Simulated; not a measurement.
# CaSi3N2: from a guess to a relaxed structure, part 2 of 3

Where does this trial cell of CaSi3N2 go when cell and atoms are let free?

DFT PBE, scalar-relativistic, plane waves, PAW. Earlier steps stand in the parts before.

## (4) Coarse relaxation

Contents of input.yaml:

```yaml
crystal:
  lattice:
    - [2.32289595, -4.99409578, 0.0]
    - [2.32289595, 4.99409578, 0.0]
    - [0.0, 0.0, 3.64568944]
  atoms:
    - { symbol: Ca, position: [0.0, 0.0, 0.0] }
    - { symbol: Si, position: [0.5, 0.5, 0.0] }
    - { symbol: Si, position: [0.85689999, 0.14310001, 0.5] }
    - { symbol: Si, position: [0.14310001, 0.85689999, 0.5] }
    - { symbol: "N", position: [0.6595, 0.3405, 0.5] }
    - { symbol: "N", position: [0.3405, 0.6595, 0.5] }
basis:
  ecutwfc: 420
kpoints:
  mp_grid: { grid: [4, 4, 6] }
hamiltonian:
  xc: pbe
scf:
  occupations: { method: gaussian, width: 0.1 }
  lower_state_search: "off"
output:
  forces: true
  stress: true
  eigenvalues: true
relax:
  adjacent_minimum: "off"
  f_tol: 0.04
  max_steps: 70
  cell: { stress_tol: 0.4 }
```

Started as:

```bash
$ dft run input.yaml --threads 1 --pin off --max-ram 2560MiB --backend cpu --events-out ev --progress --plain --runs-dir out
```

Log:

```text
Warning: RAYON_NUM_THREADS=1 ignored (pool sized by the plan → 1); use --threads N
Engine: dft, x86_64-unknown-linux-gnu
Pseudopotentials: kind: paw
Pseudopotential: Ca, paw, valence charge 10, recommended cutoff 420 eV (normal), Ca.paw
Pseudopotential: Si, paw, valence charge 4, recommended cutoff 420 eV (normal), Si.paw
Pseudopotential: N, paw, valence charge 5, recommended cutoff 420 eV (normal), N.paw
Functional definition: PBE
  parameter kappa = 0.804
  parameter beta = 0.06672455060314922
  exchange = pbe_x(kappa = kappa, mu = beta*pi^2/3)
  correlation = pbe_c(beta = beta)
Crystal: 6 atoms, lattice volume = 84.586 Å³
Basis set: ecut = 420 eV, 1651 PW (Γ), exchange–correlation on 80×80×50 points (8 copies of the dense FFT grid, shifted against one another)
Bands: 22, of which v1, the nominal top of the filled ones, is band 16 counted from 1 (15 counted from 0)
Symmetry: 8 space group operations
Space group: Cmmm (ITA 65), of the structure as read, at distance tolerance 4.4e-5 Å
k-points: 28 of 96
Non-local potential: Ca, projectors of the file, l = 0: 3, l = 1: 2, l = 2: 2
Non-local potential: Si, projectors of the file, l = 0: 2, l = 1: 2, l = 2: 2
Non-local potential: N, projectors of the file, l = 0: 2, l = 1: 2, l = 2: 1
PAW form: soft (Blöchl's): semilocal exchange-correlation on the pseudo side does not see the compensation charge
PAW one-centre angular grid: Ca, 110 points (default); XC on 64 Gauss nodes
PAW one-centre angular grid: Si, 110 points (default); XC on 64 Gauss nodes
PAW one-centre angular grid: N, 110 points (default); XC on 64 Gauss nodes
Initial density: superposition of atomic densities (neutral atoms: chi_scale 0, normalization atom), corrected by the library's trained network
Initial wavefunctions: pseudopotential atomic-orbital guess
Functional: x = pbe(κ = 0.804, μ = 0.2195149727645171), c = pbe(β = 0.06672455060314922)
SCF iter   1: F=—  HF=-4481.377932 eV  |F-HF|=—  |Δ(HF+E_count)|=         —  Δρ=8.87e-3  dr2=9.37e-2  ethr=1.77e-3  ⟨swp⟩=8.4  Hψ=3864  notcnv=0
preconditioner: auto → Kerker (q_TF=auto, 2.320 Å⁻¹)  [metal: Δε(μ)=0.039 eV  Ē_g=10.838 eV  σ=0.100 eV  W_gap=0.21  n_scr=20 (ndim 8)  ℏωp=22.1 eV  f_vac=0.000  D(μ)=1.90/eV (n_scr^D=8)]
SCF iter   2: F=—  HF=-4481.359971 eV  |F-HF|=—  |Δ(HF+E_count)|=   1.80e-2  Δρ=5.06e-3  dr2=3.63e-2  ethr=2.93e-4  ⟨swp⟩=1.0  Hψ=841  notcnv=0
SCF iter   3: F=—  HF=-4481.349911 eV  |F-HF|=—  |Δ(HF+E_count)|=   1.01e-2  Δρ=1.05e-3  dr2=1.48e-3  ethr=1.13e-4  ⟨swp⟩=2.0  Hψ=836  notcnv=0
SCF iter   4: F=—  HF=-4481.349724 eV  |F-HF|=—  |Δ(HF+E_count)|=   1.87e-4  Δρ=3.56e-4  dr2=2.36e-4  ethr=4.61e-6  ⟨swp⟩=2.5  Hψ=926  notcnv=0
SCF iter   5: F=—  HF=-4481.349703 eV  |F-HF|=—  |Δ(HF+E_count)|=   2.15e-5  Δρ=1.22e-4  dr2=3.03e-5  ethr=7.38e-7  ⟨swp⟩=2.3  Hψ=890  notcnv=0
SCF iter   6: F=—  HF=-4481.349673 eV  |F-HF|=—  |Δ(HF+E_count)|=   2.96e-5  Δρ=5.36e-5  dr2=6.38e-6  ethr=9.46e-8  ⟨swp⟩=2.5  Hψ=964  notcnv=0  defer=9
SCF iter   7: F=—  HF=-4481.349674 eV  |F-HF|=—  |Δ(HF+E_count)|=   9.35e-7  Δρ=1.45e-5  dr2=3.76e-7  ethr=1.99e-8  ⟨swp⟩=2.2  Hψ=818  notcnv=0  defer=9
SCF iter   8: F=-4481.349674 eV  HF=-4481.349674 eV  |F-HF|=9.93e-9  |Δ(HF+E_count)|=   6.01e-8  Δρ=3.02e-6  dr2=1.75e-8  ethr=3.13e-10  ⟨swp⟩=8.8  Hψ=2984  notcnv=0
SCF 1 converged in 8 iterations: F = -4481.349674 eV  dr2 = 1.75e-8
relax step   1: F+E_penalty+E_count = -4481.34967432 eV  Δ(F+E_penalty+E_count) = +0.000e0 eV  max|allowed force component| = 7.118e0 eV/Å  Δτ_max = 0.0000 Å  P = +19.972 GPa  Ω = 84.586 Å³  (8 SCF iters, dr2 threshold 1.00e-7 eV, accepted)
Crystal: 6 atoms, lattice volume = 90.492 Å³
Basis set: ecut = 420 eV, 1767 PW (Γ), exchange–correlation on 80×80×50 points (8 copies of the dense FFT grid, shifted against one another)
Initial density: handed on by an earlier stage of this run
Initial wavefunctions: those handed on with the density
SCF iter   1: F=—  HF=-4484.722525 eV  |F-HF|=—  |Δ(HF+E_count)|=         —  Δρ=2.90e-2  dr2=1.80e0  ethr=3.10e-3  ⟨swp⟩=6.9  Hψ=2997  notcnv=0
preconditioner: auto → Kerker (q_TF=auto, 2.294 Å⁻¹)  [metal: Δε(μ)=0.030 eV  Ē_g=10.900 eV  σ=0.100 eV  W_gap=0.17  n_scr=24 (ndim 8)  ℏωp=21.4 eV  f_vac=0.000  D(μ)=3.47/eV (n_scr^D=28)]
SCF iter   2: F=—  HF=-4484.439686 eV  |F-HF|=—  |Δ(HF+E_count)|=   2.83e-1  Δρ=1.45e-2  dr2=5.09e-1  ethr=3.10e-3  ⟨swp⟩=2.0  Hψ=965  notcnv=0  defer=22
SCF iter   3: F=—  HF=-4484.322095 eV  |F-HF|=—  |Δ(HF+E_count)|=   1.18e-1  Δρ=2.81e-3  dr2=1.14e-2  ethr=1.59e-3  ⟨swp⟩=2.9  Hψ=929  notcnv=0  defer=24
SCF iter   4: F=—  HF=-4484.320640 eV  |F-HF|=—  |Δ(HF+E_count)|=   1.45e-3  Δρ=7.96e-4  dr2=1.08e-3  ethr=3.57e-5  ⟨swp⟩=2.6  Hψ=1084  notcnv=0  defer=24
SCF iter   5: F=—  HF=-4484.320791 eV  |F-HF|=—  |Δ(HF+E_count)|=   1.50e-4  Δρ=2.90e-4  dr2=1.55e-4  ethr=3.39e-6  ⟨swp⟩=2.4  Hψ=902  notcnv=0  defer=24
SCF iter   6: F=—  HF=-4484.320900 eV  |F-HF|=—  |Δ(HF+E_count)|=   1.09e-4  Δρ=1.06e-4  dr2=1.81e-5  ethr=4.85e-7  ⟨swp⟩=2.1  Hψ=836  notcnv=0  defer=23
SCF iter   7: F=-4484.320903 eV  HF=-4484.320903 eV  |F-HF|=1.41e-7  |Δ(HF+E_count)|=   3.59e-6  Δρ=1.97e-5  dr2=5.32e-7  ethr=1.87e-9  ⟨swp⟩=8.2  Hψ=3361  notcnv=0
SCF 2 converged in 7 iterations: F = -4484.320903 eV  dr2 = 5.32e-7
relax step   2: F+E_penalty+E_count = -4484.32090332 eV  Δ(F+E_penalty+E_count) = -2.971e0 eV  max|allowed force component| = 5.269e0 eV/Å  Δτ_max = 0.1961 Å  P = +11.407 GPa  Ω = 90.492 Å³  energy of the carried Pulay correction = -8.083e-3 eV  (7 SCF iters, dr2 threshold 6.00e-7 eV, accepted)
Crystal: 6 atoms, lattice volume = 93.980 Å³
Basis set: ecut = 420 eV, 1853 PW (Γ), exchange–correlation on 80×80×50 points (8 copies of the dense FFT grid, shifted against one another)
SCF iter   1: F=—  HF=-4486.510644 eV  |F-HF|=—  |Δ(HF+E_count)|=         —  Δρ=3.02e-2  dr2=1.43e0  ethr=3.10e-3  ⟨swp⟩=7.1  Hψ=3013  notcnv=0
preconditioner: auto → Kerker (q_TF=auto, 2.280 Å⁻¹)  [metal: Δε(μ)=0.020 eV  Ē_g=11.197 eV  σ=0.100 eV  W_gap=0.11  n_scr=24 (ndim 8)  ℏωp=21.0 eV  f_vac=0.000  D(μ)=5.30/eV (n_scr^D=48)]
SCF iter   2: F=—  HF=-4486.273542 eV  |F-HF|=—  |Δ(HF+E_count)|=   2.37e-1  Δρ=1.29e-2  dr2=3.24e-1  ethr=3.10e-3  ⟨swp⟩=2.0  Hψ=943  notcnv=0  defer=29
SCF iter   3: F=—  HF=-4486.200608 eV  |F-HF|=—  |Δ(HF+E_count)|=   7.29e-2  Δρ=2.66e-3  dr2=1.30e-2  ethr=1.01e-3  ⟨swp⟩=2.6  Hψ=925  notcnv=0  defer=31
SCF iter   4: F=—  HF=-4486.197564 eV  |F-HF|=—  |Δ(HF+E_count)|=   3.04e-3  Δρ=5.73e-4  dr2=5.19e-4  ethr=4.07e-5  ⟨swp⟩=2.3  Hψ=921  notcnv=0  defer=31
SCF iter   5: F=—  HF=-4486.197690 eV  |F-HF|=—  |Δ(HF+E_count)|=   1.26e-4  Δρ=1.41e-4  dr2=3.11e-5  ethr=1.62e-6  ⟨swp⟩=2.5  Hψ=948  notcnv=0  defer=31
SCF iter   6: F=—  HF=-4486.197695 eV  |F-HF|=—  |Δ(HF+E_count)|=   5.35e-6  Δρ=4.28e-5  dr2=3.74e-6  ethr=9.73e-8  ⟨swp⟩=2.3  Hψ=899  notcnv=0  defer=31
SCF iter   7: F=-4486.197696 eV  HF=-4486.197696 eV  |F-HF|=8.40e-8  |Δ(HF+E_count)|=   9.77e-7  Δρ=1.37e-5  dr2=2.97e-7  ethr=1.87e-9  ⟨swp⟩=9.5  Hψ=3077  notcnv=0
SCF 3 converged in 7 iterations: F = -4486.197696 eV  dr2 = 2.97e-7
relax step   3: F+E_penalty+E_count = -4486.19769633 eV  Δ(F+E_penalty+E_count) = -1.877e0 eV  max|allowed force component| = 1.762e0 eV/Å  Δτ_max = 0.1948 Å  P = +12.053 GPa  Ω = 93.980 Å³  energy of the carried Pulay correction = -1.261e-2 eV  (7 SCF iters, dr2 threshold 6.00e-7 eV, accepted)
[... from here on, the SCF cycles and remarks between the steps are left out ...]
relax step   4: F+E_penalty+E_count = -4487.58962453 eV  Δ(F+E_penalty+E_count) = -1.392e0 eV  max|allowed force component| = 1.608e0 eV/Å  Δτ_max = 0.1822 Å  P = +6.692 GPa  Ω = 99.786 Å³  energy of the carried Pulay correction = -1.976e-2 eV  (7 SCF iters, dr2 threshold 6.00e-7 eV, accepted)
relax step   5: F+E_penalty+E_count = -4488.72958587 eV  Δ(F+E_penalty+E_count) = -1.140e0 eV  max|allowed force component| = 1.075e0 eV/Å  Δτ_max = 0.1381 Å  P = -0.920 GPa  Ω = 102.145 Å³  energy of the carried Pulay correction = -2.254e-2 eV  (7 SCF iters, dr2 threshold 6.00e-7 eV, accepted)
relax step   6: F+E_penalty+E_count = -4489.68313453 eV  Δ(F+E_penalty+E_count) = -9.535e-1 eV  max|allowed force component| = 1.353e0 eV/Å  Δτ_max = 0.1224 Å  P = -1.333 GPa  Ω = 99.941 Å³  energy of the carried Pulay correction = -1.995e-2 eV  (7 SCF iters, dr2 threshold 6.00e-7 eV, accepted)
relax step   7: F+E_penalty+E_count = -4490.51247165 eV  Δ(F+E_penalty+E_count) = -8.293e-1 eV  max|allowed force component| = 6.145e-1 eV/Å  Δτ_max = 0.1051 Å  P = -2.830 GPa  Ω = 96.594 Å³  energy of the carried Pulay correction = -1.588e-2 eV  (7 SCF iters, dr2 threshold 6.00e-7 eV, accepted)
relax step   8: F+E_penalty+E_count = -4491.08117842 eV  Δ(F+E_penalty+E_count) = -5.687e-1 eV  max|allowed force component| = 7.343e-1 eV/Å  Δτ_max = 0.0560 Å  P = -0.007 GPa  Ω = 92.519 Å³  energy of the carried Pulay correction = -1.073e-2 eV  (6 SCF iters, dr2 threshold 6.00e-7 eV, accepted)
relax step   9: F+E_penalty+E_count = -4491.39040367 eV  Δ(F+E_penalty+E_count) = -3.092e-1 eV  max|allowed force component| = 2.044e-1 eV/Å  Δτ_max = 0.0248 Å  P = +2.463 GPa  Ω = 89.044 Å³  energy of the carried Pulay correction = -6.152e-3 eV  (7 SCF iters, dr2 threshold 6.00e-7 eV, accepted)
relax step  10: F+E_penalty+E_count = -4491.26134649 eV  Δ(F+E_penalty+E_count) = +1.291e-1 eV  max|allowed force component| = 1.568e0 eV/Å  Δτ_max = 0.0621 Å  P = +0.468 GPa  Ω = 87.386 Å³  energy of the carried Pulay correction = -3.902e-3 eV  (6 SCF iters, dr2 threshold 6.00e-7 eV, rejected (line search))
relax step  11: F+E_penalty+E_count = -4491.41501876 eV  Δ(F+E_penalty+E_count) = -2.462e-2 eV  max|allowed force component| = 6.147e-2 eV/Å  Δτ_max = 0.0040 Å  P = +0.650 GPa  Ω = 89.805 Å³  energy of the carried Pulay correction = -7.172e-3 eV  (8 SCF iters, accepted)
relax step  12: F+E_penalty+E_count = -4491.42645524 eV  Δ(F+E_penalty+E_count) = -1.144e-2 eV  max|allowed force component| = 8.122e-2 eV/Å  Δτ_max = 0.0276 Å  P = -0.309 GPa  Ω = 90.794 Å³  energy of the carried Pulay correction = -8.483e-3 eV  (6 SCF iters, dr2 threshold 6.00e-7 eV, accepted)
relax step  13: F+E_penalty+E_count = -4491.42874162 eV  Δ(F+E_penalty+E_count) = -2.286e-3 eV  max|allowed force component| = 1.333e-2 eV/Å  Δτ_max = 0.0078 Å  P = +0.114 GPa  Ω = 90.365 Å³  energy of the carried Pulay correction = -7.915e-3 eV  (5 SCF iters, dr2 threshold 6.00e-7 eV, accepted)
relax step  14: F+E_penalty+E_count = -4491.63012926 eV  Δ(F+E_penalty+E_count) = -2.014e-1 eV  max|allowed force component| = 2.813e-2 eV/Å  Δτ_max = 0.0000 Å  P = +2.121 GPa  Ω = 90.365 Å³  stress off target by 4.11e0 GPa  SCF on the basis re-selected at this cell (its energy is not comparable with the rows above)  (7 SCF iters)
relax step  15: F+E_penalty+E_count = -4491.66935818 eV  Δ(F+E_penalty+E_count) = -3.923e-2 eV  max|allowed force component| = 7.565e-3 eV/Å  Δτ_max = 0.0092 Å  P = +0.511 GPa  Ω = 93.131 Å³  energy of the carried Pulay correction = -4.038e-3 eV  (6 SCF iters, dr2 threshold 6.00e-7 eV, accepted)
relax step  16: F+E_penalty+E_count = -4491.67292287 eV  Δ(F+E_penalty+E_count) = -3.565e-3 eV  max|allowed force component| = 1.155e-2 eV/Å  Δτ_max = 0.0107 Å  P = +0.022 GPa  Ω = 94.088 Å³  energy of the carried Pulay correction = -5.681e-3 eV  (6 SCF iters, dr2 threshold 6.00e-7 eV, accepted)
iter 1 solved again at ethr=8.02e-7 eV; its pass at ethr=3.10e-3 eV (dr2=2.57e-4 eV) is discarded
SCF iter   1: F=—  HF=-4491.680186 eV  |F-HF|=—  |Δ(HF+E_count)|=         —  Δρ=2.28e-4  dr2=7.93e-6  ethr=8.02e-7  ⟨swp⟩=2.9  Hψ=5102  notcnv=0
preconditioner: auto → Kerker (q_TF=auto, 2.279 Å⁻¹)  [metal: Δε(μ)=0.040 eV  Ē_g=8.716 eV  σ=0.100 eV  W_gap=0.22  n_scr=16 (ndim 8)  ℏωp=18.8 eV  f_vac=0.000  D(μ)=3.06/eV (n_scr^D=20)]
SCF iter   2: F=—  HF=-4491.680163 eV  |F-HF|=—  |Δ(HF+E_count)|=   2.22e-5  Δρ=1.16e-4  dr2=1.69e-6  ethr=2.48e-8  ⟨swp⟩=2.0  Hψ=945  notcnv=0
SCF iter   3: F=—  HF=-4491.680175 eV  |F-HF|=—  |Δ(HF+E_count)|=   1.14e-5  Δρ=4.04e-5  dr2=1.83e-7  ethr=5.29e-9  ⟨swp⟩=2.0  Hψ=930  notcnv=0
SCF iter   4: F=-4491.680176 eV  HF=-4491.680176 eV  |F-HF|=1.84e-9  |Δ(HF+E_count)|=   1.25e-6  Δρ=2.00e-6  dr2=3.80e-9  ethr=1.20e-11  ⟨swp⟩=3.7  Hψ=2844  notcnv=0
SCF 17 converged in 4 iterations: F = -4491.680176 eV  dr2 = 3.80e-9
relax step  17: F+E_penalty+E_count = -4491.68017598 eV  Δ(F+E_penalty+E_count) = -7.253e-3 eV  max|allowed force component| = 1.102e-2 eV/Å  Δτ_max = 0.0000 Å  P = +0.057 GPa  Ω = 94.088 Å³  stress off target by 2.71e-1 GPa  SCF on the basis re-selected at this cell (its energy is not comparable with the rows above)  (4 SCF iters)
basis re-selected at this cell: Δ(F+E_penalty+E_count) = -7.253e-3 eV, ΔP = +0.035 GPa vs the last step (what re-selecting the basis moved, of the pressure what is left beyond the Pulay correction that the steps carried, after the strain that the cell walked since its last selection, with what the two solves' SCF thresholds leave and, on support functions, any second-order correction that the steps lacked; it is no measure of the basis error at this ecutwfc). This SCF's stress stands 2.71e-1 GPa from its target on what of the cell is left free (relax.cell.stress_tol is 4.00e-1 GPa) and its largest allowed force component is 1.10e-2 eV/Å (relax.f_tol is 4.00e-2 eV/Å): within both
SCF converged after 4 iterations
Free energy (F): -4491.680176 eV
Harris-Foulkes:  -4491.680176 eV  (|F-HF|=1.84e-9)
Internal energy: -4491.664847 eV  (E = F + TS)
E sigma→0 (E₀):  -4491.672512 eV
Entropy (-TS):   -0.015329 eV (-2.555 meV/atom)
Fermi energy:    8.351997 eV
--- Per-component energies (eV) ---
  E_band       = -115.614540
  E_kinetic    = 666.959975
  E_local      = -1412.107747  (includes V_loc(G=0)·N_el)
  E_nonlocal   = 230.872524
  E_hartree    = 486.904340
  E_xc         = -423.815029
  E_vxc        = -465.485718  (∫ρ·V_xc dr)
  E_paw        = -2650.535983  (= ΣΔE_a)
  E_vpaw       = -109.662596  (= ΣTr[D̂ρ^β])
  E_aug_tail   = 0.000207  (compensation charges beyond the density's cutoff)
  E_ewald      = -1389.943134
  E_smearing   = -0.015329  (= −TS)
  E_closure    = 0.000000  (closes the sum)
  Σ components = -4491.680176   (vs F -4491.680176, Δ=0.00e0)
--- Forces (eV/Å), atoms counted from 1 ---
  atom   1  Ca     0.00000000     0.00000000     0.00000000
  atom   2  Si     0.00000000     0.00000000     0.00000000
  atom   3  Si    -0.00000000     0.00886733     0.00000000
  atom   4  Si     0.00000000    -0.00886733    -0.00000000
  atom   5  N      0.00000000     0.01102333    -0.00000000
  atom   6  N     -0.00000000    -0.01102333     0.00000000
  max |Σ_I F_I| component: 3.47e-18 eV/Å
--- Stress (GPa, compression-positive) ---
        0.271326       0.000000       0.000000
        0.000000      -0.137965       0.000000
        0.000000       0.000000       0.038152
  P = ⅓ Tr σ = 0.0572 GPa (0.572 kbar)
--- Band table (eV; the first three rows and the last of 28) ---
  k-point 0: bands = ["-33.4747", "-14.5465", "-14.3674", "-13.9241", "-9.8623", "-7.7456", "-2.5237", "1.1616", "1.9494", "2.2694", "2.8330", "4.4185", "4.5097", "5.6704", "7.6012", "7.7849", "8.2425", "10.2907", "10.7310", "11.2726", "11.3566", "12.8066"]
  k-point 1: bands = ["-33.4196", "-14.4982", "-14.3162", "-14.2978", "-9.5385", "-7.4961", "-2.1461", "1.5375", "1.8169", "2.6159", "3.0482", "3.2122", "4.1643", "4.8396", "8.0721", "8.2138", "9.1521", "10.5247", "10.6671", "10.7066", "11.3826", "11.6241"]
  k-point 2: bands = ["-33.3067", "-14.9958", "-14.3999", "-14.2118", "-8.7387", "-6.9063", "-1.2147", "-0.3523", "2.0708", "2.5105", "3.4889", "3.5202", "4.1790", "5.3000", "7.0919", "8.5970", "8.8106", "9.6232", "9.6818", "10.1254", "10.9732", "11.2250"]
  k-point 27: bands = ["-33.2489", "-15.3243", "-14.3498", "-14.1589", "-8.1557", "-6.6542", "-1.5247", "0.0369", "0.8264", "2.0453", "3.6902", "5.6287", "5.6908", "5.9070", "6.1678", "6.2811", "8.3314", "8.6195", "9.6982", "9.7855", "10.0550", "11.3306"]
--- Relaxed structure (15 steps of the walk, 14 accepted, 2 SCFs on fresh bases) ---
  F+E_penalty+E_count = -4491.68017598 eV   max|allowed force component| = 1.102e-2 eV/Å   (the final SCF, on the basis selected at the relaxed cell)
  cell:  # Å, volume = 94.0876 Å³
    - [2.9530210610468592, -5.696965551446222, -6.296989666809974e-33]
    - [2.9530210610468592, 5.696965551446222, 3.859123798877948e-34]
    - [-3.358998854011534e-33, 2.4392589262875972e-33, 2.7963560063401784]
  atoms:
    - { symbol: Ca, position: [2.142021680487328e-18, -2.1420216804873427e-18, 1.771237623717367e-35] }
    - { symbol: Si, position: [0.5, 0.5, 1.1181152455738183e-34] }
    - { symbol: Si, position: [0.7568786405956867, 0.2431213594043134, 0.5] }
    - { symbol: Si, position: [0.2431213594043134, 0.7568786405956867, 0.5] }
    - { symbol: N, position: [0.6032778029627051, 0.39672219703729494, 0.5] }
    - { symbol: N, position: [0.39672219703729494, 0.6032778029627051, 0.5] }
```

Wall time 87 s (1 thread of Intel Xeon at 2.70GHz, shared host); peak memory 0.41 GiB.

Relaxation path:

| step | energy from step 1 (eV/cell) | largest force component (eV/Å) | pressure (GPa) | volume (Å³) |
| --- | --- | --- | --- | --- |
| 1 | 0.0000 | 7.1176 | 19.97 | 84.59 |
| 2 | -2.9712 | 5.2692 | 11.41 | 90.49 |
| 3 | -4.8480 | 1.7616 | 12.05 | 93.98 |
| 4 | -6.2400 | 1.6075 | 6.69 | 99.79 |
| 5 | -7.3799 | 1.0750 | -0.92 | 102.15 |
| 6 | -8.3335 | 1.3531 | -1.33 | 99.94 |
| 7 | -9.1628 | 0.6145 | -2.83 | 96.59 |
| 8 | -9.7315 | 0.7343 | -0.01 | 92.52 |
| 9 | -10.0407 | 0.2044 | 2.46 | 89.04 |
| 10 | -9.9117 | 1.5685 | 0.47 | 87.39 |
| 11 | -10.0653 | 0.0615 | 0.65 | 89.81 |
| 12 | -10.0768 | 0.0812 | -0.31 | 90.79 |
| 13 | -10.0791 | 0.0133 | 0.11 | 90.36 |
| 14 | -10.2805 | 0.0281 | 2.12 | 90.36 |
| 15 | -10.3197 | 0.0076 | 0.51 | 93.13 |
| 16 | -10.3232 | 0.0116 | 0.02 | 94.09 |
| 17 | -10.3305 | 0.0110 | 0.06 | 94.09 |

Step 1 is the start. Steps 14, 17 each repeat the geometry before them on a plane-wave basis chosen anew, so the energy can jump there without any move. Step 10 was tried and not accepted.

Lengths and angles in the start's conventional setting:

|  | before | after | change |
| --- | --- | --- | --- |
| a (Å) | 4.646 | 5.906 | +27.1 % |
| b (Å) | 9.988 | 11.394 | +14.1 % |
| c (Å) | 3.646 | 2.796 | -23.3 % |
| volume (Å³/atom) | 14.10 | 15.68 | +11.2 % |
| shortest distance (Å) | 1.972 | 1.750 | -11.2 % |
| space group (0.01 Å) | Cmmm | Cmmm | same |

The run keeps the 8 symmetry operations of the start, so it could not have lowered the symmetry.

## (5) Spin check on a coarse mesh

Contents of input.yaml:

```yaml
crystal:
  lattice:
    - [2.953021061, -5.6969655514, 0.0]
    - [2.953021061, 5.6969655514, 0.0]
    - [0.0, 0.0, 2.7963560063]
  atoms:
    - { symbol: Ca, position: [0.0, 0.0, 0.0] }
    - { symbol: Si, position: [0.5, 0.5, 0.0] }
    - { symbol: Si, position: [0.7568786406, 0.2431213594, 0.5] }
    - { symbol: Si, position: [0.2431213594, 0.7568786406, 0.5] }
    - { symbol: "N", position: [0.603277803, 0.396722197, 0.5], spin: 1.0 }
    - { symbol: "N", position: [0.396722197, 0.603277803, 0.5], spin: 1.0 }
basis:
  ecutwfc: 420
kpoints:
  mp_grid: { grid: [4, 4, 6] }
hamiltonian:
  xc: pbe
scf:
  occupations: { method: gaussian, width: 0.1 }
  lower_state_search: "off"
output:
  forces: true
  stress: true
  eigenvalues: true
  populations: true
magnetization:
  spin_polarized: true
```

Started as:

```bash
$ dft run input.yaml --threads 1 --pin off --max-ram 2560MiB --backend cpu --events-out ev --progress --plain --runs-dir out
```

Log, cut to the lines that bear on the results:

```text
[...]
SCF converged after 18 iterations
Magnetization: 0.0000 μB (16.0000 up, 16.0000 down)
Absolute magnetization: 0.0000 μB (∫|ρ↑−ρ↓|, with the PAW one-centre terms)
Spin contamination: 0.0000 ħ² per cell (⟨S²⟩ above its minimum at these occupations)
[...]
        0.000000       0.000000       0.038128
  P = ⅓ Tr σ = 0.0572 GPa (0.572 kbar)
--- Band table (eV; the first three rows and the last of 56) ---
[... band rows left out ...]
[...]
--- Löwdin populations: 6 sites ---
  site symbol       q [e]    m [muB]
     0     Ca      8.5043     0.0000
     1     Si      3.1721     0.0000
     2     Si      3.9969     0.0000
     3     Si      3.9969     0.0000
     4      N      5.8097     0.0000
     5      N      5.8097     0.0000
  spilling = 0.022198 (of n_electrons = 32.000000)
```

It took 22 s on 1 thread of Intel Xeon at 2.70GHz, shared host; peak memory 0.44 GiB.

Per atom:

```tsv
atom	Löwdin electrons
Ca1	8.50
Si2	3.17
Si3	4.00
Si4	4.00
N5	5.81
N6	5.81
```

The Löwdin counts miss 0.71 of the 32 electrons, which the atomic orbitals do not span, so they are no charges.

The same cell is solved with trial moments on N. The largest site moment that stays is 0.00 μB and the cell's total 0.00 μB. The workflow keeps spin only above 0.25 μB on a site, so the next run goes without spin.

[end of part 2 of 3]
